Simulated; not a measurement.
# K2Si4O9: the cost of one run

Program: an electronic-structure code. Level of theory: DFT, PBE, plane-wave PAW, default files, scalar-relativistic. These are calculated values, not measurements.

1 further run of the same task is left out (set aside as unsound or not needed).

### Step 1. The structure to begin with

Symmetry: P-1, No. 2, triclinic system. Conventional cell: a = 4.939 Å, b = 8.346 Å, c = 12.124 Å, α = 71.14°, β = 89.68°, γ = 89.08°. Around K (site symmetry 1) lie 5 O at 2.66 to 2.92 Å. K (site symmetry 1) has 7 O at 2.67 to 3.18 Å as nearest neighbours. Around Si (site symmetry 1) lie 4 O at 1.56 to 1.65 Å. Around Si (site symmetry 1) lie 4 O at 1.61 to 1.62 Å. Si (site symmetry 1) has 4 O at 1.56 to 1.66 Å as nearest neighbours. Around O (site symmetry 1) lie 2 Si at 1.61 to 1.62 Å. Around O (site symmetry 1) lie 2 Si at 1.62 to 1.65 Å. Only part of the 15 independent sites is listed.

Structure file:

```
CELL_PARAMETERS angstrom
4.93890 0.00000 0.00000
0.13455 8.34534 0.00000
0.06752 3.91852 11.47321
ATOMIC_POSITIONS crystal
K 0.74262 0.58690 0.34764
K 0.25738 0.41310 0.65236
K 0.23662 0.93581 0.13876
K 0.76338 0.06419 0.86124
Si 0.71610 0.18366 0.55401
Si 0.20508 0.44230 0.14604
Si 0.21071 0.19956 0.39932
Si 0.28390 0.81634 0.44599
Si 0.78929 0.80044 0.60068
Si 0.79492 0.55770 0.85396
Si 0.70635 0.67092 0.06308
Si 0.29365 0.32908 0.93692
O 0.71422 0.65099 0.71905
O 0.90187 0.22964 0.43443
O 0.39403 0.60463 0.09274
O 0.28578 0.34901 0.28095
O 0.40378 0.21163 0.50329
O 0.09813 0.77036 0.56557
O 0.59622 0.78837 0.49671
O 0.75955 0.69190 0.92460
O 0.60597 0.39537 0.90726
O 0.24045 0.30810 0.07540
O 0.89348 0.50752 0.14071
O 0.24331 0.02000 0.37642
O 0.10652 0.49248 0.85929
O 0.76812 0.29547 0.63307
O 0.75669 0.98000 0.62358
O 0.23188 0.70453 0.36693
O 0.24895 0.16263 0.90734
O 0.75105 0.83737 0.09266
```

### Step 2. Relaxing the atoms in the given cell

input.yaml reads:

```yaml
crystal:
  lattice:
    - [4.9389048056, 0.0, 0.0]
    - [0.1345491764, 8.3453360826, 0.0]
    - [0.0675217786, 3.9185192812, 11.4732111576]
  atoms:
    - { symbol: K, position: [0.74262019, 0.58689729, 0.34763645] }
    - { symbol: K, position: [0.25737981, 0.41310271, 0.65236355] }
    - { symbol: K, position: [0.23661556, 0.93581064, 0.13875617] }
    - { symbol: K, position: [0.76338444, 0.06418936, 0.86124383] }
    - { symbol: Si, position: [0.71610428, 0.18366377, 0.55401099] }
    - { symbol: Si, position: [0.20507994, 0.44230051, 0.14603894] }
    - { symbol: Si, position: [0.21071477, 0.1995571, 0.39932196] }
    - { symbol: Si, position: [0.28389572, 0.81633623, 0.44598901] }
    - { symbol: Si, position: [0.78928523, 0.8004429, 0.60067804] }
    - { symbol: Si, position: [0.79492006, 0.55769949, 0.85396106] }
    - { symbol: Si, position: [0.70634779, 0.67091696, 0.06308309] }
    - { symbol: Si, position: [0.29365221, 0.32908304, 0.93691691] }
    - { symbol: O, position: [0.71421832, 0.65099088, 0.71905485] }
    - { symbol: O, position: [0.90186625, 0.22964322, 0.43442641] }
    - { symbol: O, position: [0.39403142, 0.60462689, 0.09273529] }
    - { symbol: O, position: [0.28578168, 0.34900912, 0.28094515] }
    - { symbol: O, position: [0.40377729, 0.2116323, 0.50329452] }
    - { symbol: O, position: [0.09813375, 0.77035678, 0.56557359] }
    - { symbol: O, position: [0.59622271, 0.7883677, 0.49670548] }
    - { symbol: O, position: [0.7595477, 0.69189513, 0.92460245] }
    - { symbol: O, position: [0.60596858, 0.39537311, 0.90726471] }
    - { symbol: O, position: [0.2404523, 0.30810487, 0.07539755] }
    - { symbol: O, position: [0.8934795, 0.50751552, 0.14071001] }
    - { symbol: O, position: [0.24331185, 0.01999664, 0.37641828] }
    - { symbol: O, position: [0.1065205, 0.49248448, 0.85928999] }
    - { symbol: O, position: [0.76812498, 0.29546828, 0.63306783] }
    - { symbol: O, position: [0.75668815, 0.98000336, 0.62358172] }
    - { symbol: O, position: [0.23187502, 0.70453172, 0.36693217] }
    - { symbol: O, position: [0.24894555, 0.16262812, 0.90733696] }
    - { symbol: O, position: [0.75105445, 0.83737188, 0.09266304] }
kpoints:
  mp_grid: { grid: [4, 3, 2] }
scf:
  occupations: { method: fermi_dirac, width: 0.02 }
hamiltonian:
  xc: pbe
  pseudopotentials: { kind: paw }
output:
  forces: true
  stress: true
  populations: true
  efg:
    quadrupole_moments_barn: { K: 0.0603, O: -0.02558 }
    contact_densities: true
relax:
  f_tol: 0.02
  max_steps: 60
```

Command:

```
dft run input.yaml --threads 1 --pin off --max-ram 3072MiB --backend cpu --events-out ev --progress --plain --runs-dir out
```

**Question.** How long does this run take on 1 thread of an x86-64 CPU, shared host, and how much memory does it need?

About 5 min, with a peak of 1.2 GiB.
